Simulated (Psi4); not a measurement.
**BLYP/def2-SVP run of C4F6 (SMILES FC1=C(F)C(F)(F)C1(F)F)**

Aim: the vertical ionisation energy of C4F6 at BLYP/def2-SVP, from 2 runs. 

Program for the calculation: Psi4 1.11.

1 further run of the same task is left out (it didn't finish).

## 1. The molecule

The species is C4F6 (10 atoms), meant as a singlet with charge 0. As SMILES, `FC1=C(F)C(F)(F)C1(F)F`. Geometry: relaxed at PBE0-D4/def2-TZVP.

Bond lengths: F1–C2 1.301 Å, C2–C3 1.334 Å, C3–F4 1.301 Å, C3–C5 1.496 Å, C5–F6 1.340 Å, C5–F7 1.340 Å, C2–C8 1.496 Å, C5–C8 1.568 Å, C8–F9 1.340 Å, C8–F10 1.340 Å. Some angles: F1–C2–C3 135.0°, F1–C2–C8 130.6°, C3–C2–C8 94.5°, C2–C3–F4 135.0°, C2–C3–C5 94.5°, F4–C3–C5 130.6°, C3–C5–F6 116.5°, C3–C5–F7 116.5°, C3–C5–C8 85.5°, F6–C5–F7 107.6°.

## 2. Energy and gradient at BLYP/def2-SVP

c4f6.dat reads:

```
memory 2.2 GB

molecule {
  0 1
  F
  C 1 r2
  C 2 r3 1 a3
  F 3 r4 2 a4 1 d4
  C 3 r5 4 a5 2 d5
  F 5 r6 3 a6 4 d6
  F 5 r7 6 a7 3 d7
  C 2 r8 1 a8 3 d8
  F 8 r9 2 a9 1 d9
  F 8 r10 9 a10 2 d10

  r2 = 1.300958
  r3 = 1.334268
  a3 = 134.97406
  r4 = 1.300951
  a4 = 134.97424
  d4 = -0.00045
  r5 = 1.49636
  a5 = 130.55078
  d5 = -179.99845
  r6 = 1.340289
  a6 = 116.49619
  d6 = 64.37957
  r7 = 1.340293
  a7 = 107.59813
  d7 = 132.92868
  r8 = 1.496356
  a8 = 130.55089
  d8 = -179.99437
  r9 = 1.340299
  a9 = 116.49488
  d9 = -64.37534
  r10 = 1.340283
  a10 = 107.59815
  d10 = -132.92858
  units angstrom
  symmetry c1
}

set reference rks
set puream true
set e_convergence 1e-09
set d_convergence 1e-08
set scf_type pk
set dft_radial_points 99
set dft_spherical_points 590

result, w = gradient('blyp/def2-SVP', return_wfn=True)
oeprop(w, 'MULLIKEN_CHARGES', 'DIPOLE', 'WIBERG_LOWDIN_INDICES', title='BLYP')
```

On the command line:

```sh
$ psi4 c4f6.dat c4f6.out -n 1
```

c4f6.out:

```text
[...]
  Running in c1 symmetry.
[...]
  Nuclear repulsion =  597.085645377718492
[...]
  Multiplicity = 1
[...]
  Nalpha       = 39
  Nbeta        = 39
[...]
    Number of basis functions: 140
[...]
   @RKS iter   1:  -750.53704501331163    4.45267e-01   4.78604e-03 ADIIS/DIIS
[...]
   @RKS iter  12:  -750.72865107490088   -3.63798e-12   8.14190e-10 DIIS
[...]
  @RKS Final Energy:  -750.72865107490088
   => Energetics <=
    Nuclear Repulsion Energy =            597.0856453777184925
    One-Electron Energy =               -2227.5733713465588153
    Two-Electron Energy =                 964.1847367581934805
    DFT Exchange-Correlation Energy =     -84.4256618642540246
    Empirical Dispersion Energy =           0.0000000000000000
    VV10 Nonlocal Energy =                  0.0000000000000000
    Total Energy =                       -750.7286510749008812
[...]
  -Total Gradient:
     Atom            X                  Y                   Z
    ------   -----------------  -----------------  -----------------
       1        0.000000548681     0.000370275495     0.023676838591
       2        0.000003453510    -0.009889516360     0.007047188145
       3        0.000000675159     0.007049787044    -0.009885332903
       4       -0.000002076690     0.023683074614     0.000391934245
       5        0.000008904864     0.000114677962     0.003467214096
       6       -0.018600350150    -0.000330792395    -0.012045332966
       7        0.018597928299    -0.000326251149    -0.012050962697
       8       -0.000018006596     0.003465472934     0.000119076288
       9       -0.018594808133    -0.012049693740    -0.000339946704
      10        0.018603742645    -0.012046729156    -0.000340178665
[...]
 Multipole Moments:
 ------------------------------------------------------------------------------------
     Multipole            Electronic (a.u.)      Nuclear  (a.u.)        Total (a.u.)
 ------------------------------------------------------------------------------------
 L = 1.  Multiply by 2.5417464519 to convert [e a0] to [Debye]
 Dipole X            :         -0.0000293            0.0000241           -0.0000052
 Dipole Y            :         -0.0029054           -0.3701964           -0.3731018
 Dipole Z            :         -0.0028907           -0.3705253           -0.3734159
 Magnitude           :                                                    0.5278678
[...]
  Mulliken Charges: (a.u.)
   Center  Symbol    Alpha    Beta     Spin     Total
       1     F     4.53888  4.53888  0.00000 -0.07776
       2     C     2.95576  2.95576  0.00000  0.08848
       3     C     2.95576  2.95576  0.00000  0.08848
       4     F     4.53888  4.53888  0.00000 -0.07775
       5     C     2.86721  2.86721  0.00000  0.26558
       6     F     4.56907  4.56907  0.00000 -0.13814
       7     F     4.56908  4.56908  0.00000 -0.13816
       8     C     2.86721  2.86721  0.00000  0.26558
       9     F     4.56908  4.56908  0.00000 -0.13817
      10     F     4.56907  4.56907  0.00000 -0.13814
[...]
```

Wall time 41 s (1 thread of Intel Xeon 6975P-C (Granite Rapids), shared host); peak memory 1.1 GiB.

## 3. The doublet cation at the same level

c4f6.py reads:

```python
import psi4

psi4.set_memory(2200000000)
psi4.set_num_threads(1)
psi4.core.set_output_file('run.log', False)

molecule = psi4.geometry("""
1 2
F
C 1 1.300958
C 2 1.334268 1 134.97406
F 3 1.300951 2 134.97424 1 -0.00045
C 3 1.49636 4 130.55078 2 -179.99845
F 5 1.340289 3 116.49619 4 64.37957
F 5 1.340293 6 107.59813 3 132.92868
C 2 1.496356 1 130.55089 3 -179.99437
F 8 1.340299 2 116.49488 1 -64.37534
F 8 1.340283 9 107.59815 2 -132.92858
symmetry c1
no_reorient
no_com
""")

psi4.set_options({
    'basis': 'def2-SVP',
    'reference': 'uks',
    'puream': True,
    'e_convergence': 1e-09,
    'd_convergence': 1e-08,
    'scf_type': 'pk',
    'dft_radial_points': 99,
    'dft_spherical_points': 590,
    'maxiter': 100,
})

result, w = psi4.gradient("blyp", return_wfn=True)
print('gradient / Eh bohr^-1')
print(result.np.round(6))
print(f'energy = {w.energy():.10f} Eh')
```

On the command line:

```sh
$ python c4f6.py
```

run.log:

```text
[...]
  Running in c1 symmetry.
[...]
  Nuclear repulsion =  597.085645377718492
[...]
  Multiplicity = 2
[...]
  Nalpha       = 39
  Nbeta        = 38
[...]
    Number of basis functions: 140
[...]
   @UKS iter   1:  -750.21180222220039    7.70510e-01   3.90722e-03 DIIS/ADIIS
[...]
   @UKS iter  72:  -750.33955094049963   -4.43379e-12   6.00192e-09 DIIS
[...]
   @S^2 Observed:                7.512994116E-01
[...]
  @UKS Final Energy:  -750.33955094049963
   => Energetics <=
    Nuclear Repulsion Energy =            597.0856453777184925
    One-Electron Energy =               -2208.6516598944854195
    Two-Electron Energy =                 945.1725179764305267
    DFT Exchange-Correlation Energy =     -83.9460544001631916
    Empirical Dispersion Energy =           0.0000000000000000
    VV10 Nonlocal Energy =                  0.0000000000000000
    Total Energy =                       -750.3395509404996346
[...]
 Multipole Moments:
 ------------------------------------------------------------------------------------
     Multipole            Electronic (a.u.)      Nuclear  (a.u.)        Total (a.u.)
 ------------------------------------------------------------------------------------
 L = 1.  Multiply by 2.5417464519 to convert [e a0] to [Debye]
 Dipole X            :          0.0528475            0.0000241            0.0528716
 Dipole Y            :         -0.4121369           -0.3701964           -0.7823333
 Dipole Z            :         -0.4125096           -0.3705253           -0.7830349
 Magnitude           :                                                    1.1081446
[...]
  -Total Gradient:
     Atom            X                  Y                   Z
    ------   -----------------  -----------------  -----------------
       1       -0.002252177961     0.002162994142    -0.015867469877
       2       -0.000767731523    -0.035041793466     0.086864362399
       3       -0.000774500932     0.086891114511    -0.034966886993
       4       -0.002252262936    -0.015863709010     0.002150190007
       5        0.004354967531     0.003955871558    -0.058297581228
       6       -0.006433045982     0.004811365933     0.007134048558
       7        0.005105431685    -0.003159619382     0.007456957221
       8        0.004342329896    -0.058303846337     0.003903632065
       9       -0.006430244078     0.007127541647     0.004818661226
      10        0.005107649831     0.007461053869    -0.003154744024
[...]
```

The script printed:

```text
gradient / Eh bohr^-1
[[-0.002252  0.002163 -0.015867]
 [-0.000768 -0.035042  0.086864]
 [-0.000775  0.086891 -0.034967]
 [-0.002252 -0.015864  0.00215 ]
 [ 0.004355  0.003956 -0.058298]
 [-0.006433  0.004811  0.007134]
 [ 0.005105 -0.00316   0.007457]
 [ 0.004342 -0.058304  0.003904]
 [-0.00643   0.007128  0.004819]
 [ 0.005108  0.007461 -0.003155]]
energy = -750.3395509405 Eh
```

Wall time 3.2 min (1 thread of Intel Xeon 6975P-C (Granite Rapids), shared host); peak memory 1.1 GiB.

## 4. Results

At BLYP/def2-SVP:

| quantity | value |
| --- | --- |
| singlet C4F6: total energy | -750.72865 Eh |
| singlet C4F6: dipole moment | 1.34 D |
| singlet C4F6: HOMO energy | -7.15 eV |
| singlet C4F6: LUMO energy | -1.48 eV |
| singlet C4F6: HOMO–LUMO gap | 5.67 eV |
| singlet C4F6: largest force on an atom | 1.218 eV/Å |
| doublet cation: total energy | -750.33955 Eh |
| doublet cation: HOMO energy (highest over α and β) | -13.96 eV |
| doublet cation: LUMO energy (lowest over α and β) | -13.90 eV |
| doublet cation: ⟨S²⟩ | 0.751 |
| doublet cation: largest force on an atom | 4.817 eV/Å |
| vertical ionisation energy (to the doublet cation) | 10.588 eV |

What this shows: Removing an electron at fixed nuclei costs 10.59 eV (1022 kJ/mol). The largest force (singlet C4F6) is 1.22 eV/Å: the shape isn't a stationary point for this species at this level. −ε(HOMO) before ionisation, 7.15 eV, is 3.44 eV below this ionisation energy.
